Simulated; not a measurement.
**MoS: energy against volume**

Aim, for MoS: follow the energy without spin against volume.

Computed with an electronic-structure code (DFT PBE+U, scalar-relativistic, plane waves, PAW, unless a step's input says otherwise).

8 further runs of the same task are left out: 8 that didn't finish. Runs told in other sessions of the task aren't counted.

**1. The structure to begin with**

It takes space group P6_3/mmc (No. 194, hexagonal). Conventional cell: a = 3.816 Å, b = 3.816 Å, c = 6.645 Å, α = 90.00°, β = 90.00°, γ = 120.00°. Mo (site symmetry -3m) has 6 S at 2.76 Å in its first shell of neighbours. S (site symmetry -6m2) is surrounded by 6 Mo at 2.76 Å.

Coordinates:

```xyz
4
Lattice="3.8165 0.0000 0.0000 -1.9082 3.3052 0.0000 0.0000 0.0000 6.6448" Properties=species:S:1:pos:R:3 pbc="T T T"
Mo    0.0000    0.0000    0.0000
Mo    0.0000    0.0000    3.3224
S     0.0000    2.2034    1.6612
S     1.9082    1.1017    4.9836
```

This cell was relaxed beforehand with the same method: volume 20.95 Å³/atom, gap on the mesh none (metal), site moments up to 3.2 μB.

This is a hypothetical structure, made by putting the elements on a prototype's sites.

**2. V/V0 = 0.8, start: no spin polarisation**

The input, input.yaml:

```yaml
crystal:
  lattice:
    - [3.5428987517, -1.0e-10, 0.0]
    - [-1.7714493758, 3.068240322, 0.0]
    - [0.0, 0.0, 6.1684721422]
  atoms:
    - { symbol: Mo, position: [0.0, 0.0, 0.0] }
    - { symbol: Mo, position: [0.0, 0.0, 0.5] }
    - { symbol: S, position: [0.3333333333, 0.6666666667, 0.25] }
    - { symbol: S, position: [0.6666666667, 0.3333333333, 0.75] }
basis:
  ecutwfc: 420
kpoints:
  mp_grid: { grid: [12, 12, 6] }
hamiltonian:
  xc: pbe
  hubbard: { sites: [{ species: Mo, l: d, u_eff: 4.38 }] }
scf:
  occupations: { method: gaussian, width: 0.1 }
output:
  forces: true
  stress: true
  eigenvalues: true
```

The run is started by

```
$ dft run input.yaml --threads 1 --pin off --max-ram 2560MiB --backend cpu --events-out ev --progress --plain --runs-dir out
```

The log of the run, shortened:

```text
Warning: RAYON_NUM_THREADS=1 ignored (pool sized by the plan → 1); use --threads N
Mo: projections on atomic orbitals take those of the free atom [Ar 3d10] 4s2 4p6 4d5 5s1, of charge +0.00 (hamiltonian.pseudopotentials.projection_atoms); the dataset's partial waves leave at most 6.0e-6 of an orbital's norm unspanned inside its sphere
S: projections on atomic orbitals take those of the free atom [Ne] 3s2 3p4, of charge +0.00 (hamiltonian.pseudopotentials.projection_atoms); the dataset's partial waves leave at most 1.6e-7 of an orbital's norm unspanned inside its sphere
[...]
Pseudopotentials: kind: paw
Pseudopotential: Mo, paw, valence charge 14, recommended cutoff 420 eV (normal), Mo.paw
Pseudopotential: S, paw, valence charge 6, recommended cutoff 420 eV (normal), S.paw
Functional definition: PBE
[...]
Crystal: 4 atoms, lattice volume = 67.054 Å³
Basis set: ecut = 420 eV, 1299 PW (Γ), exchange–correlation on 48×48×90 points (8 copies of the dense FFT grid, shifted against one another)
Bands: 24, of which v1, the nominal top of the filled ones, is band 20 counted from 1 (19 counted from 0)
Symmetry: 24 space group operations
Space group: P63/mmc (ITA 194), of the structure as read, at distance tolerance 4.1e-5 Å
k-points: 76 of 864
[...]
SCF iter   1: F=—  HF=-11706.552686 eV  |F-HF|=—  |Δ(HF+E_count)|=         —  Δρ=5.86e-2  dr2=2.98e0  ethr=3.10e-3  ⟨swp⟩=5.1  Hψ=7864  notcnv=0
[...]
SCF iter  10: F=-11707.327032 eV  HF=-11707.327032 eV  |F-HF|=7.58e-9  |Δ(HF+E_count)|=   1.34e-7  Δρ=7.69e-6  dr2=4.19e-8  ethr=2.50e-10  ⟨swp⟩=3.0  Hψ=7742  notcnv=0
the search or the solves at the SCF's close seem to have found levels that the self-consistency loop had missed (the run counts 1). By its estimate they hold under 1e-12 electrons; where the run keeps them, the occupations were computed again with them
[...]
SCF converged after 10 iterations
Free energy (F): -11707.327032 eV
[...]
E sigma→0 (E₀):  -11707.319085 eV
Entropy (-TS):   -0.015893 eV (-3.973 meV/atom)
Fermi energy:    14.128220 eV
[...]
--- Forces (eV/Å), atoms counted from 1 ---
  atom   1  Mo    -0.00000000     0.00000000     0.00000000
  atom   2  Mo    -0.00000000     0.00000000     0.00000000
  atom   3  S     -0.00000000     0.00000000     0.00000000
  atom   4  S      0.00000000     0.00000000     0.00000000
[...]
--- Stress (GPa, compression-positive) ---
       -9.018873      -0.000000       0.000000
        0.000000      -9.018873       0.000000
        0.000000       0.000000       0.215860
  P = ⅓ Tr σ = -5.9406 GPa (-59.406 kbar)
--- Band table (eV; the first three rows and the last of 76) ---
  k-point 0: bands = ["-46.6134", "-46.5790", "-21.2686", "-20.9214", "-20.5028", "-20.5028", "-20.4658", "-20.4658", "-0.8646", "0.5561", "7.0738", "9.6561", "9.6561", "11.5590", "11.5590", "11.6397", "11.8126", "12.1097", "12.1097", "12.5799", "12.5799", "15.0282", "15.0282", "17.1670"]
[...]
Occupation matrices written to <dir>
```

Wall time 12 s (1 thread of Intel Xeon Platinum 8259CL at 2.50GHz (Skylake/Cascade Lake), shared host); peak memory 0.53 GiB.

Read-out: -2926.8298 eV/atom at zero smearing, pressure -5.94 GPa and no gap on the mesh. The log warns that the count of filled bands differs between k-points.

**3. V/V0 = 0.86, start: no spin polarisation**

Changes to input.yaml since step 2:

```diff
@@ -2,5 +2,5 @@
   lattice:
-    - [3.5428987517, -1.0e-10, 0.0]
-    - [-1.7714493758, 3.068240322, 0.0]
-    - [0.0, 0.0, 6.1684721422]
+    - [3.6293447984, -1.0e-10, 0.0]
+    - [-1.8146723991, 3.1431047945, 0.0]
+    - [0.0, 0.0, 6.3189816736]
   atoms:
```

The run is started by

```
$ dft run input.yaml --threads 1 --pin off --max-ram 2560MiB --backend cpu --events-out ev --progress --plain --runs-dir out
```

The log of the run, shortened:

```text
Warning: RAYON_NUM_THREADS=1 ignored (pool sized by the plan → 1); use --threads N
Mo: projections on atomic orbitals take those of the free atom [Ar 3d10] 4s2 4p6 4d5 5s1, of charge +0.00 (hamiltonian.pseudopotentials.projection_atoms); the dataset's partial waves leave at most 6.0e-6 of an orbital's norm unspanned inside its sphere
S: projections on atomic orbitals take those of the free atom [Ne] 3s2 3p4, of charge +0.00 (hamiltonian.pseudopotentials.projection_atoms); the dataset's partial waves leave at most 1.6e-7 of an orbital's norm unspanned inside its sphere
[...]
[... 4 set-up lines as earlier in the session ...]
[...]
Crystal: 4 atoms, lattice volume = 72.083 Å³
[...]
SCF iter  11: F=-11707.055406 eV  HF=-11707.055405 eV  |F-HF|=2.23e-8  |Δ(HF+E_count)|=   1.21e-7  Δρ=7.15e-6  dr2=2.14e-8  ethr=2.50e-10  ⟨swp⟩=4.4  Hψ=6492  notcnv=0
[...]
SCF converged after 11 iterations
Free energy (F): -11707.055406 eV
[...]
E sigma→0 (E₀):  -11707.048770 eV
Entropy (-TS):   -0.013271 eV (-3.318 meV/atom)
Fermi energy:    12.732447 eV
[...]
--- Forces (eV/Å), atoms counted from 1 ---
  atom   1  Mo    -0.00000000    -0.00000000     0.00000000
  atom   2  Mo     0.00000000    -0.00000000     0.00000000
  atom   3  S      0.00000000    -0.00000000     0.00000000
  atom   4  S     -0.00000000     0.00000000     0.00000000
[...]
--- Stress (GPa, compression-positive) ---
      -12.798539       0.000000       0.000000
        0.000000     -12.798539       0.000000
        0.000000       0.000000      -6.886197
  P = ⅓ Tr σ = -10.8278 GPa (-108.278 kbar)
--- Band table (eV; the first three rows and the last of 76) ---
[... band rows left out ...]
[...]
Occupation matrices written to <dir>
```

Run time: 13 s. Hardware: 1 thread of Intel Xeon Platinum 8259CL at 2.50GHz (Skylake/Cascade Lake), shared host; peak memory 0.54 GiB.

Read-out: -2926.7622 eV/atom at zero smearing, pressure -10.83 GPa and no gap on the mesh. The log warns that the count of filled bands differs between k-points.

**4. V/V0 = 0.92, start: no spin polarisation**

Changes to input.yaml since step 3:

```diff
@@ -2,5 +2,5 @@
   lattice:
-    - [3.6293447984, -1.0e-10, 0.0]
-    - [-1.8146723991, 3.1431047945, 0.0]
-    - [0.0, 0.0, 6.3189816736]
+    - [3.7118580101, -1.0e-10, 0.0]
+    - [-1.855929005, 3.214563332, 0.0]
+    - [0.0, 0.0, 6.4626438225]
   atoms:
```

The run is started by

```
$ dft run input.yaml --threads 1 --pin off --max-ram 2560MiB --backend cpu --events-out ev --progress --plain --runs-dir out
```

The log of the run, shortened:

```text
Warning: RAYON_NUM_THREADS=1 ignored (pool sized by the plan → 1); use --threads N
Mo: projections on atomic orbitals take those of the free atom [Ar 3d10] 4s2 4p6 4d5 5s1, of charge +0.00 (hamiltonian.pseudopotentials.projection_atoms); the dataset's partial waves leave at most 6.0e-6 of an orbital's norm unspanned inside its sphere
S: projections on atomic orbitals take those of the free atom [Ne] 3s2 3p4, of charge +0.00 (hamiltonian.pseudopotentials.projection_atoms); the dataset's partial waves leave at most 1.6e-7 of an orbital's norm unspanned inside its sphere
[...]
[... 4 set-up lines as earlier in the session ...]
[...]
Crystal: 4 atoms, lattice volume = 77.112 Å³
[...]
SCF iter  11: F=-11706.669970 eV  HF=-11706.669970 eV  |F-HF|=1.09e-8  |Δ(HF+E_count)|=   2.22e-6  Δρ=9.09e-6  dr2=6.68e-8  ethr=2.50e-10  ⟨swp⟩=3.4  Hψ=7713  notcnv=0
[...]
SCF converged after 11 iterations
Free energy (F): -11706.669970 eV
[...]
E sigma→0 (E₀):  -11706.665552 eV
Entropy (-TS):   -0.008837 eV (-2.209 meV/atom)
Fermi energy:    11.534426 eV
[...]
--- Forces (eV/Å), atoms counted from 1 ---
  atom   1  Mo    -0.00000000     0.00000000    -0.00000000
  atom   2  Mo    -0.00000000    -0.00000000     0.00000000
  atom   3  S      0.00000000    -0.00000000     0.00000000
  atom   4  S      0.00000000     0.00000000     0.00000000
[...]
--- Stress (GPa, compression-positive) ---
      -14.483056      -0.000000       0.000000
       -0.000000     -14.483056       0.000000
        0.000000       0.000000     -11.116966
  P = ⅓ Tr σ = -13.3610 GPa (-133.610 kbar)
--- Band table (eV; the first three rows and the last of 76) ---
[... band rows left out ...]
[...]
Occupation matrices written to <dir>
```

Wall time 16 s (1 thread of Intel Xeon Platinum 8259CL at 2.50GHz (Skylake/Cascade Lake), shared host); peak memory 0.55 GiB.

Read-out: -2926.6664 eV/atom at zero smearing, pressure -13.36 GPa and no gap on the mesh. The log warns that the count of filled bands differs between k-points.

**5. V/V0 = 0.96, start: no spin polarisation**

Changes to input.yaml since step 4:

```diff
@@ -2,5 +2,5 @@
   lattice:
-    - [3.7118580101, -1.0e-10, 0.0]
-    - [-1.855929005, 3.214563332, 0.0]
-    - [0.0, 0.0, 6.4626438225]
+    - [3.7648917182, -1.0e-10, 0.0]
+    - [-1.8824458591, 3.2604918705, 0.0]
+    - [0.0, 0.0, 6.5549797807]
   atoms:
```

The run is started by

```
$ dft run input.yaml --threads 1 --pin off --max-ram 2560MiB --backend cpu --events-out ev --progress --plain --runs-dir out
```

The log of the run, shortened:

```text
Warning: RAYON_NUM_THREADS=1 ignored (pool sized by the plan → 1); use --threads N
Mo: projections on atomic orbitals take those of the free atom [Ar 3d10] 4s2 4p6 4d5 5s1, of charge +0.00 (hamiltonian.pseudopotentials.projection_atoms); the dataset's partial waves leave at most 6.0e-6 of an orbital's norm unspanned inside its sphere
S: projections on atomic orbitals take those of the free atom [Ne] 3s2 3p4, of charge +0.00 (hamiltonian.pseudopotentials.projection_atoms); the dataset's partial waves leave at most 1.6e-7 of an orbital's norm unspanned inside its sphere
[...]
[... 4 set-up lines as earlier in the session ...]
[...]
Crystal: 4 atoms, lattice volume = 80.465 Å³
[...]
the search or the solves at the SCF's close seem to have found levels that the self-consistency loop had missed (the run counts 1). By its estimate they hold under 1e-12 electrons; where the run keeps them, the occupations were computed again with them
[...]
SCF converged after 12 iterations
Free energy (F): -11706.380087 eV
[...]
E sigma→0 (E₀):  -11706.376591 eV
Entropy (-TS):   -0.006991 eV (-1.748 meV/atom)
Fermi energy:    10.832032 eV
[...]
--- Forces (eV/Å), atoms counted from 1 ---
  atom   1  Mo    -0.00000000    -0.00000000    -0.00000000
  atom   2  Mo    -0.00000000     0.00000000     0.00000000
  atom   3  S      0.00000000    -0.00000000     0.00000000
  atom   4  S     -0.00000000     0.00000000    -0.00000000
[...]
--- Stress (GPa, compression-positive) ---
      -14.971052       0.000000      -0.000000
        0.000000     -14.971052       0.000000
       -0.000000       0.000000     -12.860368
  P = ⅓ Tr σ = -14.2675 GPa (-142.675 kbar)
--- Band table (eV; the first three rows and the last of 76) ---
[... band rows left out ...]
[...]
Occupation matrices written to <dir>
```

It took 17 s on 1 thread of Intel Xeon Platinum 8259CL at 2.50GHz (Skylake/Cascade Lake), shared host; peak memory 0.56 GiB.

Read-out: -2926.5941 eV/atom at zero smearing, pressure -14.27 GPa and no gap on the mesh. The log warns that the count of filled bands differs between k-points.

[end of part 1 of 2]
